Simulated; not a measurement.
# RbIr3: a trial structure relaxed, part 2 of 2

The task: take a trial cell of RbIr3 to zero force and stress.

DFT PBE, scalar-relativistic, plane waves, PAW.

### Step 5. Relaxation on the finer mesh

The end of the coarse run is made exact in the group found at a tolerance of 0.06 Å and reduced to its primitive cell.

Input file input.yaml:

```yaml
crystal:
  lattice:
    - [-2.7006481663, 2.7006481663, 2.7006481663]
    - [2.7006481663, -2.7006481663, 2.7006481663]
    - [2.7006481663, 2.7006481663, -2.7006481663]
  atoms:
    - { symbol: Rb, position: [0.0, 0.0, 0.0] }
    - { symbol: Ir, position: [0.0, 0.5, 0.5] }
    - { symbol: Ir, position: [0.5, 0.0, 0.5] }
    - { symbol: Ir, position: [0.5, 0.5, 0.0] }
basis:
  ecutwfc: 420
kpoints:
  mp_grid: { grid: [12, 12, 12] }
hamiltonian:
  xc: pbe
scf:
  occupations: { method: gaussian, width: 0.1 }
output:
  forces: true
  stress: true
  eigenvalues: true
relax:
  adjacent_minimum: "off"
  f_tol: 0.01
  max_steps: 80
  cell: { stress_tol: 0.05 }
```

Run with:

```
$ dft run input.yaml --threads 1 --pin off --max-ram 2048MiB --backend cpu --events-out ev --progress --plain --runs-dir out
```

Standard output:

```text
Warning: RAYON_NUM_THREADS=1 ignored (pool sized by the plan → 1); use --threads N
Engine: dft, aarch64-unknown-linux-gnu
Pseudopotentials: kind: paw
Pseudopotential: Rb, paw, valence charge 9, recommended cutoff 420 eV (normal), Rb.paw
Pseudopotential: Ir, paw, valence charge 17, recommended cutoff 420 eV (normal), Ir.paw
Functional definition: PBE
  parameter kappa = 0.804
  parameter beta = 0.06672455060314922
  exchange = pbe_x(kappa = kappa, mu = beta*pi^2/3)
  correlation = pbe_c(beta = beta)
Crystal: 4 atoms, lattice volume = 78.789 Å³
Basis set: ecut = 420 eV, 1505 PW (Γ), exchange–correlation on 64×64×64 points (8 copies of the dense FFT grid, shifted against one another)
Bands: 36, of which v1, the nominal top of the filled ones, is band 30 counted from 1 (29 counted from 0)
Symmetry: 48 space group operations
Space group: Im-3m (ITA 229), of the structure as read, at distance tolerance 4.3e-5 Å
k-points: 72 of 1728
Non-local potential: Rb, projectors of the file, l = 0: 3, l = 1: 2, l = 2: 2
Non-local potential: Ir, projectors of the file, l = 0: 3, l = 1: 2, l = 2: 2, l = 3: 1
PAW form: soft (Blöchl's): semilocal exchange-correlation on the pseudo side does not see the compensation charge
PAW one-centre angular grid: Rb, 110 points (default); XC on 64 Gauss nodes
PAW one-centre angular grid: Ir, 590 points (default); XC on 64 Gauss nodes
Initial density: superposition of atomic densities (neutral atoms: chi_scale 0, normalization atom), corrected by the library's trained network
Initial wavefunctions: pseudopotential atomic-orbital guess
Functional: x = pbe(κ = 0.804, μ = 0.2195149727645171), c = pbe(β = 0.06672455060314922)
SCF iter   1: F=—  HF=-39065.279146 eV  |F-HF|=—  |Δ(HF+E_count)|=         —  Δρ=2.18e-2  dr2=4.59e-1  ethr=1.77e-3  ⟨swp⟩=5.7  Hψ=10204  notcnv=0
preconditioner: auto → Kerker (q_TF=auto, 2.607 Å⁻¹)  [metal: Δε(μ)=0.001 eV  Ē_g=6.278 eV  σ=0.100 eV  W_gap=0.01  n_scr=18 (ndim 8)  ℏωp=24.4 eV  f_vac=0.000  D(μ)=10.41/eV (n_scr^D=140)]
SCF iter   2: F=—  HF=-39065.199978 eV  |F-HF|=—  |Δ(HF+E_count)|=   7.92e-2  Δρ=1.05e-2  dr2=1.33e-1  ethr=7.66e-4  ⟨swp⟩=1.6  Hψ=3233  notcnv=0
SCF iter   3: F=—  HF=-39065.170320 eV  |F-HF|=—  |Δ(HF+E_count)|=   2.97e-2  Δρ=2.22e-3  dr2=5.00e-3  ethr=2.21e-4  ⟨swp⟩=2.0  Hψ=3549  notcnv=0
SCF iter   4: F=—  HF=-39065.169839 eV  |F-HF|=—  |Δ(HF+E_count)|=   4.82e-4  Δρ=6.05e-4  dr2=5.21e-4  ethr=8.33e-6  ⟨swp⟩=2.2  Hψ=4513  notcnv=0
SCF iter   5: F=—  HF=-39065.169814 eV  |F-HF|=—  |Δ(HF+E_count)|=   2.51e-5  Δρ=1.59e-4  dr2=1.23e-5  ethr=8.69e-7  ⟨swp⟩=2.0  Hψ=3476  notcnv=0  defer=1
SCF iter   6: F=—  HF=-39065.169825 eV  |F-HF|=—  |Δ(HF+E_count)|=   1.09e-5  Δρ=3.64e-5  dr2=8.47e-7  ethr=2.05e-8  ⟨swp⟩=2.1  Hψ=3755  notcnv=0  defer=4
SCF iter   7: F=-39065.169825 eV  HF=-39065.169825 eV  |F-HF|=1.15e-8  |Δ(HF+E_count)|=   2.29e-7  Δρ=4.64e-6  dr2=9.29e-9  ethr=1.67e-10  ⟨swp⟩=7.4  Hψ=10890  notcnv=0
SCF 1 converged in 7 iterations: F = -39065.169825 eV  dr2 = 9.29e-9
relax step   1: F+E_penalty+E_count = -39065.16982489 eV  Δ(F+E_penalty+E_count) = +0.000e0 eV  max|allowed force component| = 2.730e-29 eV/Å  Δτ_max = 0.0000 Å  P = +1.588 GPa  Ω = 78.789 Å³  (7 SCF iters, dr2 threshold 1.00e-7 eV, accepted)
Crystal: 4 atoms, lattice volume = 81.060 Å³
Basis set: ecut = 420 eV, 1553 PW (Γ), exchange–correlation on 64×64×64 points (8 copies of the dense FFT grid, shifted against one another)
Initial density: handed on by an earlier stage of this run
Initial wavefunctions: those handed on with the density
iter 1 solved again at ethr=3.30e-6 eV; its pass at ethr=3.10e-3 eV (dr2=1.98e-3 eV) is discarded
SCF iter   1: F=—  HF=-39065.170072 eV  |F-HF|=—  |Δ(HF+E_count)|=         —  Δρ=1.60e-3  dr2=1.97e-3  ethr=3.30e-6  ⟨swp⟩=1.5  Hψ=11457  notcnv=0
preconditioner: auto → Kerker (q_TF=auto, 2.595 Å⁻¹)  [metal: Δε(μ)=0.003 eV  Ē_g=6.104 eV  σ=0.100 eV  W_gap=0.02  n_scr=18 (ndim 8)  ℏωp=24.0 eV  f_vac=0.000  D(μ)=11.42/eV (n_scr^D=176)]
SCF iter   2: F=—  HF=-39065.169727 eV  |F-HF|=—  |Δ(HF+E_count)|=   3.46e-4  Δρ=8.21e-4  dr2=7.03e-4  ethr=3.29e-6  ⟨swp⟩=1.0  Hψ=2592  notcnv=0
SCF iter   3: F=—  HF=-39065.169532 eV  |F-HF|=—  |Δ(HF+E_count)|=   1.95e-4  Δρ=1.83e-4  dr2=3.91e-5  ethr=1.17e-6  ⟨swp⟩=2.1  Hψ=3601  notcnv=0
SCF iter   4: F=—  HF=-39065.169518 eV  |F-HF|=—  |Δ(HF+E_count)|=   1.44e-5  Δρ=4.95e-5  dr2=1.88e-6  ethr=6.51e-8  ⟨swp⟩=2.0  Hψ=3728  notcnv=0
iter 5 did not close the SCF: its close was put off for the readings that it lacked (scf_convergence_deferred on its scf_iter line)
SCF iter   5: F=-39065.169517 eV  HF=-39065.169517 eV  |F-HF|=6.40e-8  |Δ(HF+E_count)|=   1.10e-7  Δρ=1.09e-5  dr2=1.45e-7  ethr=3.14e-9  ⟨swp⟩=2.5  Hψ=4324  notcnv=0
SCF iter   6: F=-39065.169517 eV  HF=-39065.169517 eV  |F-HF|=1.97e-9  |Δ(HF+E_count)|=   6.93e-9  Δρ=2.98e-6  dr2=5.65e-9  ethr=2.42e-10  ⟨swp⟩=2.4  Hψ=8529  notcnv=0
SCF 2 converged in 6 iterations: F = -39065.169517 eV  dr2 = 5.65e-9
relax step   2: F+E_penalty+E_count = -39065.16951742 eV  Δ(F+E_penalty+E_count) = +3.075e-4 eV  max|allowed force component| = 2.824e-29 eV/Å  Δτ_max = 0.0000 Å  P = -1.455 GPa  Ω = 81.060 Å³  energy of the carried Pulay correction = -5.791e-4 eV  (6 SCF iters, dr2 threshold 4.00e-7 eV, accepted)
Crystal: 4 atoms, lattice volume = 79.958 Å³
iter 1 solved again at ethr=7.04e-7 eV; its pass at ethr=3.10e-3 eV (dr2=4.22e-4 eV) is discarded
SCF iter   1: F=—  HF=-39065.175167 eV  |F-HF|=—  |Δ(HF+E_count)|=         —  Δρ=7.63e-4  dr2=4.31e-4  ethr=7.04e-7  ⟨swp⟩=1.7  Hψ=11593  notcnv=0
preconditioner: auto → Kerker (q_TF=auto, 2.601 Å⁻¹)  [metal: Δε(μ)=0.002 eV  Ē_g=6.175 eV  σ=0.100 eV  W_gap=0.01  n_scr=18 (ndim 8)  ℏωp=24.2 eV  f_vac=0.000  D(μ)=11.05/eV (n_scr^D=176)]
SCF iter   2: F=—  HF=-39065.175089 eV  |F-HF|=—  |Δ(HF+E_count)|=   7.83e-5  Δρ=3.97e-4  dr2=1.55e-4  ethr=7.04e-7  ⟨swp⟩=1.0  Hψ=2592  notcnv=0
SCF iter   3: F=—  HF=-39065.175046 eV  |F-HF|=—  |Δ(HF+E_count)|=   4.32e-5  Δρ=8.55e-5  dr2=8.12e-6  ethr=2.59e-7  ⟨swp⟩=2.1  Hψ=3694  notcnv=0
iter 4 did not close the SCF: its close was put off for the readings that it lacked (scf_convergence_deferred on its scf_iter line)
SCF iter   4: F=-39065.175045 eV  HF=-39065.175045 eV  |F-HF|=9.68e-8  |Δ(HF+E_count)|=   1.21e-6  Δρ=2.20e-5  dr2=3.67e-7  ethr=1.35e-8  ⟨swp⟩=2.0  Hψ=3738  notcnv=0
iter 5 did not close the SCF: its close was put off for the readings that it lacked (scf_convergence_deferred on its scf_iter line)
SCF iter   5: F=-39065.175045 eV  HF=-39065.175045 eV  |F-HF|=1.72e-8  |Δ(HF+E_count)|=   2.07e-8  Δρ=5.44e-6  dr2=3.42e-8  ethr=6.11e-10  ⟨swp⟩=2.4  Hψ=4282  notcnv=0
SCF iter   6: F=-39065.175045 eV  HF=-39065.175045 eV  |F-HF|=3.57e-10  |Δ(HF+E_count)|=  2.84e-10  Δρ=1.44e-6  dr2=1.39e-9  ethr=5.70e-11  ⟨swp⟩=1.7  Hψ=7720  notcnv=0
SCF 3 converged in 6 iterations: F = -39065.175045 eV  dr2 = 1.39e-9
relax step   3: F+E_penalty+E_count = -39065.17504469 eV  Δ(F+E_penalty+E_count) = -5.527e-3 eV  max|allowed force component| = 2.625e-29 eV/Å  Δτ_max = 0.0000 Å  P = -0.049 GPa  Ω = 79.958 Å³  energy of the carried Pulay correction = -3.001e-4 eV  (6 SCF iters, dr2 threshold 4.00e-7 eV, accepted)
Initial wavefunctions: pseudopotential atomic-orbital guess (no wavefunctions were taken with the density)
iter 1 solved again at ethr=3.18e-7 eV; its pass at ethr=3.10e-3 eV (dr2=1.91e-4 eV) is discarded
SCF iter   1: F=—  HF=-39065.175236 eV  |F-HF|=—  |Δ(HF+E_count)|=         —  Δρ=1.37e-4  dr2=4.31e-7  ethr=3.18e-7  ⟨swp⟩=3.4  Hψ=16633  notcnv=0
preconditioner: auto → Kerker (q_TF=auto, 2.601 Å⁻¹)  [metal: Δε(μ)=0.002 eV  Ē_g=6.177 eV  σ=0.100 eV  W_gap=0.01  n_scr=18 (ndim 8)  ℏωp=24.2 eV  f_vac=0.000  D(μ)=11.06/eV (n_scr^D=176)]
SCF iter   2: F=—  HF=-39065.175303 eV  |F-HF|=—  |Δ(HF+E_count)|=   6.67e-5  Δρ=6.95e-5  dr2=1.12e-7  ethr=7.19e-10  ⟨swp⟩=2.2  Hψ=4531  notcnv=0
SCF iter   3: F=—  HF=-39065.175325 eV  |F-HF|=—  |Δ(HF+E_count)|=   2.23e-5  Δρ=9.52e-7  dr2=1.60e-10  ethr=1.86e-10  ⟨swp⟩=2.4  Hψ=4744  notcnv=0
iter 4 did not close the SCF: its close was put off for the readings that it lacked (scf_convergence_deferred on its scf_iter line)
SCF iter   4: F=-39065.175325 eV  HF=-39065.175325 eV  |F-HF|=7.28e-12  |Δ(HF+E_count)|=   1.11e-9  Δρ=2.77e-7  dr2=2.94e-11  ethr=1.00e-12  ⟨swp⟩=1.3  Hψ=2620  notcnv=0
iter 5 did not close the SCF: its close was put off for the readings that it lacked (scf_convergence_deferred on its scf_iter line)
SCF iter   5: F=-39065.175325 eV  HF=-39065.175325 eV  |F-HF|=1.46e-11  |Δ(HF+E_count)|=  1.46e-11  Δρ=5.96e-8  dr2=2.29e-12  ethr=1.00e-12  ⟨swp⟩=1.0  Hψ=2592  notcnv=0
iter 6 did not close the SCF: its close was put off for the readings that it lacked (scf_convergence_deferred on its scf_iter line)
SCF iter   6: F=-39065.175325 eV  HF=-39065.175325 eV  |F-HF|=1.46e-11  |Δ(HF+E_count)|=  1.46e-11  Δρ=1.30e-8  dr2=1.57e-13  ethr=1.00e-12  ⟨swp⟩=1.0  Hψ=2592  notcnv=0
iter 7 did not close the SCF: its close was put off for the readings that it lacked (scf_convergence_deferred on its scf_iter line)
SCF iter   7: F=-39065.175325 eV  HF=-39065.175325 eV  |F-HF|=2.18e-11  |Δ(HF+E_count)|=  2.18e-11  Δρ=4.01e-9  dr2=1.42e-14  ethr=1.00e-12  ⟨swp⟩=1.0  Hψ=2592  notcnv=0
SCF iter   8: F=-39065.175325 eV  HF=-39065.175325 eV  |F-HF|=7.28e-12  |Δ(HF+E_count)|=  7.28e-12  Δρ=7.10e-10  dr2=2.84e-16  ethr=1.00e-12  ⟨swp⟩=1.9  Hψ=6186  notcnv=0
SCF 4 converged in 8 iterations: F = -39065.175325 eV  dr2 = 2.84e-16
relax step   4: F+E_penalty+E_count = -39065.17532483 eV  Δ(F+E_penalty+E_count) = -2.801e-4 eV  max|allowed force component| = 2.929e-29 eV/Å  Δτ_max = 0.0000 Å  P = -0.055 GPa  Ω = 79.958 Å³  stress off target by 5.50e-2 GPa  SCF on the basis re-selected at this cell (its energy is not comparable with the rows above)  (8 SCF iters)
basis re-selected at this cell: Δ(F+E_penalty+E_count) = -2.801e-4 eV, ΔP = -0.006 GPa vs the last step (what re-selecting the basis moved, of the pressure what is left beyond the Pulay correction that the steps carried, after the strain that the cell walked since its last selection, with what the two solves' SCF thresholds leave and, on support functions, any second-order correction that the steps lacked; it is no measure of the basis error at this ecutwfc). This SCF's stress stands 5.50e-2 GPa from its target on what of the cell is left free (relax.cell.stress_tol is 5.00e-2 GPa) and its largest allowed force component is 2.93e-29 eV/Å (relax.f_tol is 1.00e-2 eV/Å): not within both, so this SCF does not close the relaxation
Crystal: 4 atoms, lattice volume = 79.915 Å³
iter 1 solved again at ethr=1.07e-9 eV; its pass at ethr=3.10e-3 eV (dr2=6.42e-7 eV) is discarded
SCF iter   1: F=—  HF=-39065.175340 eV  |F-HF|=—  |Δ(HF+E_count)|=         —  Δρ=2.95e-5  dr2=6.65e-7  ethr=1.07e-9  ⟨swp⟩=2.7  Hψ=11232  notcnv=0
preconditioner: auto → Kerker (q_TF=auto, 2.601 Å⁻¹)  [metal: Δε(μ)=0.002 eV  Ē_g=6.180 eV  σ=0.100 eV  W_gap=0.01  n_scr=18 (ndim 8)  ℏωp=24.2 eV  f_vac=0.000  D(μ)=11.04/eV (n_scr^D=176)]
SCF iter   2: F=—  HF=-39065.175343 eV  |F-HF|=—  |Δ(HF+E_count)|=   3.03e-6  Δρ=1.51e-5  dr2=2.33e-7  ethr=1.07e-9  ⟨swp⟩=1.1  Hψ=2600  notcnv=0
SCF iter   3: F=—  HF=-39065.175343 eV  |F-HF|=—  |Δ(HF+E_count)|=   6.81e-8  Δρ=3.32e-6  dr2=1.39e-8  ethr=3.88e-10  ⟨swp⟩=2.0  Hψ=3524  notcnv=0
iter 4 did not close the SCF: its close was put off for the readings that it lacked (scf_convergence_deferred on its scf_iter line)
SCF iter   4: F=-39065.175343 eV  HF=-39065.175343 eV  |F-HF|=2.26e-10  |Δ(HF+E_count)|=   2.75e-9  Δρ=9.76e-7  dr2=6.85e-10  ethr=2.32e-11  ⟨swp⟩=2.0  Hψ=3763  notcnv=0
iter 5 did not close the SCF: its close was put off for the readings that it lacked (scf_convergence_deferred on its scf_iter line)
SCF iter   5: F=-39065.175343 eV  HF=-39065.175343 eV  |F-HF|=1.46e-11  |Δ(HF+E_count)|=  8.00e-11  Δρ=1.90e-7  dr2=3.22e-11  ethr=1.14e-12  ⟨swp⟩=2.1  Hψ=3659  notcnv=0
SCF iter   6: F=-39065.175343 eV  HF=-39065.175343 eV  |F-HF|=0.00e0  |Δ(HF+E_count)|=  2.18e-11  Δρ=4.75e-8  dr2=1.50e-12  ethr=1.00e-12  ⟨swp⟩=1.9  Hψ=5821  notcnv=0
SCF 5 converged in 6 iterations: F = -39065.175343 eV  dr2 = 1.50e-12
relax step   5: F+E_penalty+E_count = -39065.17534254 eV  Δ(F+E_penalty+E_count) = -1.771e-5 eV  max|allowed force component| = 2.796e-29 eV/Å  Δτ_max = 0.0000 Å  P = +0.002 GPa  Ω = 79.915 Å³  energy of the carried Pulay correction = +1.064e-5 eV  (6 SCF iters, dr2 threshold 7.57e-9 eV, accepted)
iter 1 solved again at ethr=3.20e-7 eV; its pass at ethr=3.10e-3 eV (dr2=1.92e-4 eV) is discarded
SCF iter   1: F=—  HF=-39065.175326 eV  |F-HF|=—  |Δ(HF+E_count)|=         —  Δρ=2.10e-6  dr2=1.20e-9  ethr=3.20e-7  ⟨swp⟩=3.4  Hψ=16634  notcnv=0
eigensolver tolerance schedule: the retry pair's looser diagonalisation over-reported the residual by 159711.64 of it (diagonalisation noise at an unbounded share of the residual, at the tolerance the schedule requests for it); recorded, not acted on — ethr = c·dr2/N_el stays at c = 1.0e-1
preconditioner: auto → Kerker (q_TF=auto, 2.601 Å⁻¹)  [metal: Δε(μ)=0.002 eV  Ē_g=6.180 eV  σ=0.100 eV  W_gap=0.01  n_scr=18 (ndim 8)  ℏωp=24.2 eV  f_vac=0.000  D(μ)=11.05/eV (n_scr^D=176)]
SCF iter   2: F=—  HF=-39065.175327 eV  |F-HF|=—  |Δ(HF+E_count)|=   1.26e-6  Δρ=9.68e-7  dr2=2.18e-10  ethr=2.00e-12  ⟨swp⟩=4.1  Hψ=8222  notcnv=0
SCF iter   3: F=—  HF=-39065.175327 eV  |F-HF|=—  |Δ(HF+E_count)|=  7.28e-12  Δρ=5.19e-7  dr2=6.79e-11  ethr=1.00e-12  ⟨swp⟩=1.0  Hψ=2592  notcnv=0
iter 4 did not close the SCF: its close was put off for the readings that it lacked (scf_convergence_deferred on its scf_iter line)
SCF iter   4: F=-39065.175327 eV  HF=-39065.175327 eV  |F-HF|=2.18e-11  |Δ(HF+E_count)|=  7.28e-12  Δρ=6.79e-8  dr2=5.54e-12  ethr=1.00e-12  ⟨swp⟩=1.0  Hψ=2592  notcnv=0
iter 5 did not close the SCF: its close was put off for the readings that it lacked (scf_convergence_deferred on its scf_iter line)
SCF iter   5: F=-39065.175327 eV  HF=-39065.175327 eV  |F-HF|=0.00e0  |Δ(HF+E_count)|=  7.28e-12  Δρ=3.77e-8  dr2=1.78e-12  ethr=1.00e-12  ⟨swp⟩=1.0  Hψ=2592  notcnv=0
iter 6 did not close the SCF: its close was put off for the readings that it lacked (scf_convergence_deferred on its scf_iter line)
SCF iter   6: F=-39065.175327 eV  HF=-39065.175327 eV  |F-HF|=7.28e-12  |Δ(HF+E_count)|=  7.28e-12  Δρ=1.55e-8  dr2=1.73e-13  ethr=1.00e-12  ⟨swp⟩=1.0  Hψ=2592  notcnv=0
iter 7 did not close the SCF: its close was put off for the readings that it lacked (scf_convergence_deferred on its scf_iter line)
SCF iter   7: F=-39065.175327 eV  HF=-39065.175327 eV  |F-HF|=7.28e-12  |Δ(HF+E_count)|=  7.28e-12  Δρ=6.26e-9  dr2=3.94e-14  ethr=1.00e-12  ⟨swp⟩=1.0  Hψ=2592  notcnv=0
SCF iter   8: F=-39065.175327 eV  HF=-39065.175327 eV  |F-HF|=2.18e-11  |Δ(HF+E_count)|=    0.00e0  Δρ=3.05e-9  dr2=7.08e-15  ethr=1.00e-12  ⟨swp⟩=1.2  Hψ=5503  notcnv=0
SCF 6 converged in 8 iterations: F = -39065.175327 eV  dr2 = 7.08e-15
relax step   6: F+E_penalty+E_count = -39065.17532745 eV  Δ(F+E_penalty+E_count) = +1.510e-5 eV  max|allowed force component| = 3.009e-29 eV/Å  Δτ_max = 0.0000 Å  P = +0.002 GPa  Ω = 79.915 Å³  stress off target by 2.20e-3 GPa  SCF on the basis re-selected at this cell (its energy is not comparable with the rows above)  (8 SCF iters)
basis re-selected at this cell: Δ(F+E_penalty+E_count) = +1.510e-5 eV, ΔP = +0.000 GPa vs the last step (what re-selecting the basis moved, of the pressure what is left beyond the Pulay correction that the steps carried, after the strain that the cell walked since its last selection, with what the two solves' SCF thresholds leave and, on support functions, any second-order correction that the steps lacked; it is no measure of the basis error at this ecutwfc). This SCF's stress stands 2.20e-3 GPa from its target on what of the cell is left free (relax.cell.stress_tol is 5.00e-2 GPa) and its largest allowed force component is 3.01e-29 eV/Å (relax.f_tol is 1.00e-2 eV/Å): within both
SCF converged after 8 iterations
Free energy (F): -39065.175327 eV
Harris-Foulkes:  -39065.175327 eV  (|F-HF|=2.18e-11)
Internal energy: -39065.120102 eV  (E = F + TS)
E sigma→0 (E₀):  -39065.147715 eV
Entropy (-TS):   -0.055226 eV (-13.806 meV/atom)
Fermi energy:    15.252132 eV
--- Per-component energies (eV) ---
  E_band       = -682.808633
  E_kinetic    = 2060.814786
  E_local      = -5305.821105  (includes V_loc(G=0)·N_el)
  E_nonlocal   = 399.214666
  E_hartree    = 1964.340236
  E_xc         = -929.349624
  E_vxc        = -1030.306170  (∫ρ·V_xc dr)
  E_paw        = -30290.206862  (= ΣΔE_a)
  E_vpaw       = -735.391458  (= ΣTr[D̂ρ^β])
  E_aug_tail   = 0.000180  (compensation charges beyond the density's cutoff)
  E_ewald      = -6964.112378
  E_smearing   = -0.055226  (= −TS)
  E_closure    = 0.000000  (closes the sum)
  Σ components = -39065.175327   (vs F -39065.175327, Δ=0.00e0)
--- Forces (eV/Å), atoms counted from 1 ---
  atom   1  Rb    -0.00000000     0.00000000    -0.00000000
  atom   2  Ir     0.00000000    -0.00000000     0.00000000
  atom   3  Ir     0.00000000    -0.00000000     0.00000000
  atom   4  Ir     0.00000000    -0.00000000    -0.00000000
  max |Σ_I F_I| component: 1.05e-28 eV/Å
--- Stress (GPa, compression-positive) ---
        0.002199       0.000000       0.000000
       -0.000000       0.002199      -0.000000
       -0.000000       0.000000       0.002199
  P = ⅓ Tr σ = 0.0022 GPa (0.022 kbar)
--- Band table (eV; the first three rows and the last of 72) ---
  k-point 0: bands = ["-76.2439", "-76.2106", "-76.2106", "-33.3886", "-33.3886", "-33.3886", "-33.0057", "-33.0057", "-33.0057", "-32.9574", "-32.9574", "-32.9574", "-10.9390", "4.7485", "4.7485", "4.7485", "8.7418", "10.8996", "10.8996", "10.8996", "10.9480", "10.9480", "13.5455", "13.6503", "13.6503", "14.6632", "14.6632", "14.6632", "15.6712", "15.6712", "15.6712", "17.9307", "19.3632", "19.3632", "19.3632", "22.3549"]
  k-point 1: bands = ["-76.2434", "-76.2111", "-76.2106", "-33.3886", "-33.3819", "-33.3817", "-33.0093", "-33.0088", "-33.0049", "-32.9614", "-32.9610", "-32.9582", "-10.9349", "4.6833", "4.7144", "4.7368", "8.8617", "10.9534", "10.9627", "10.9693", "10.9905", "11.0128", "13.5699", "13.6993", "13.7613", "14.6067", "14.6153", "14.6350", "15.5783", "15.6246", "15.6278", "17.4841", "18.7602", "19.3321", "19.6747", "22.5658"]
  k-point 2: bands = ["-76.2419", "-76.2126", "-76.2106", "-33.3887", "-33.3622", "-33.3614", "-33.0224", "-33.0211", "-33.0025", "-32.9704", "-32.9686", "-32.9606", "-10.9236", "4.5196", "4.6237", "4.7055", "9.1868", "11.0434", "11.1132", "11.1439", "11.2048", "11.2412", "13.5496", "13.9337", "14.0735", "14.4464", "14.4531", "14.5384", "15.3147", "15.5222", "15.5282", "16.6772", "17.6326", "19.2507", "20.0739", "22.6201"]
  k-point 71: bands = ["-76.2327", "-76.2327", "-76.1998", "-33.3922", "-33.3922", "-33.3922", "-32.9809", "-32.9809", "-32.9809", "-32.9795", "-32.9795", "-32.9795", "-10.9165", "4.5681", "4.5681", "4.5681", "10.3264", "10.3264", "11.1841", "11.8447", "11.8447", "11.8447", "13.4153", "13.4153", "13.6481", "14.2623", "14.2623", "14.2623", "15.6242", "15.6242", "15.6242", "16.9237", "16.9237", "16.9237", "18.9929", "18.9929"]
--- Relaxed structure (4 steps of the walk, 4 accepted, 2 SCFs on fresh bases) ---
  F+E_penalty+E_count = -39065.17532745 eV   max|allowed force component| = 3.009e-29 eV/Å   (the final SCF, on the basis selected at the relaxed cell)
  cell:  # Å, volume = 79.9154 Å³
    - [-2.713460684553469, 2.713460684553469, 2.713460684553469]
    - [2.713460684553469, -2.713460684553469, 2.713460684553469]
    - [2.713460684553469, 2.713460684553469, -2.713460684553469]
  atoms:
    - { symbol: Rb, position: [1.2535597093484853e-36, 4.596385600184488e-36, 3.714250989902834e-36] }
    - { symbol: Ir, position: [6.380792208964521e-35, 0.5, 0.5] }
    - { symbol: Ir, position: [0.5, 1.2459653998315359e-34, 0.5] }
    - { symbol: Ir, position: [0.5, 0.5, 1.952065743944134e-34] }
```

It took 65 s on 1 thread of Arm Neoverse V2, shared host; peak memory 0.44 GiB.

Relaxation path:

| step | E - E(step 1) (eV/cell) | largest force component (eV/Å) | pressure (GPa) | volume (Å³) |
| --- | --- | --- | --- | --- |
| 1 | 0.0000 | 0.0000 | 1.59 | 78.79 |
| 2 | 0.0003 | 0.0000 | -1.46 | 81.06 |
| 3 | -0.0052 | 0.0000 | -0.05 | 79.96 |
| 4 | -0.0055 | 0.0000 | -0.06 | 79.96 |
| 5 | -0.0055 | 0.0000 | 0.00 | 79.92 |
| 6 | -0.0055 | 0.0000 | 0.00 | 79.92 |

Step 1 is the start. Steps 4, 6 each repeat the geometry before them on a plane-wave basis chosen anew, so the energy can jump there without any move.

Lengths and angles in the start's conventional setting:

|  | before | after | change |
| --- | --- | --- | --- |
| a (Å) | 5.401 | 5.427 | +0.5 % |
| b (Å) | 5.401 | 5.427 | +0.5 % |
| c (Å) | 5.401 | 5.427 | +0.5 % |
| volume (Å³/atom) | 19.70 | 19.98 | +1.4 % |
| shortest distance (Å) | 2.701 | 2.713 | +0.5 % |
| space group (0.01 Å) | Im-3m | Im-3m | same |

Forces and stress were held to the start's 48 operations: a distortion of lower symmetry was not tested.

### Step 6. Outcome

The summary covers parts 1 to 2. Changes of volume or cell count from the first structure of part 1.

| quantity | value |
| --- | --- |
| symmetry at the end (tolerance 0.05 Å) | space group Im-3m (No. 229) |
| conventional cell | a = 5.427 Å, b = 5.427 Å, c = 5.427 Å, α = 90.00°, β = 90.00°, γ = 90.00° |
| volume | 19.98 Å³/atom |
| energy over the elements | +2.03 eV/atom |
| gap on the mesh | none (metal) |

What this shows: The space group Im-3m (No. 229) is kept, and the volume per atom shrinks by 8.1 % from the first guess. With a positive formation energy it can't be a ground state. No finished test with a distortion of lower symmetry is shown, so the end may be a saddle point. The runs treat Ir without spin-orbit coupling. Other magnetic orders were not searched.
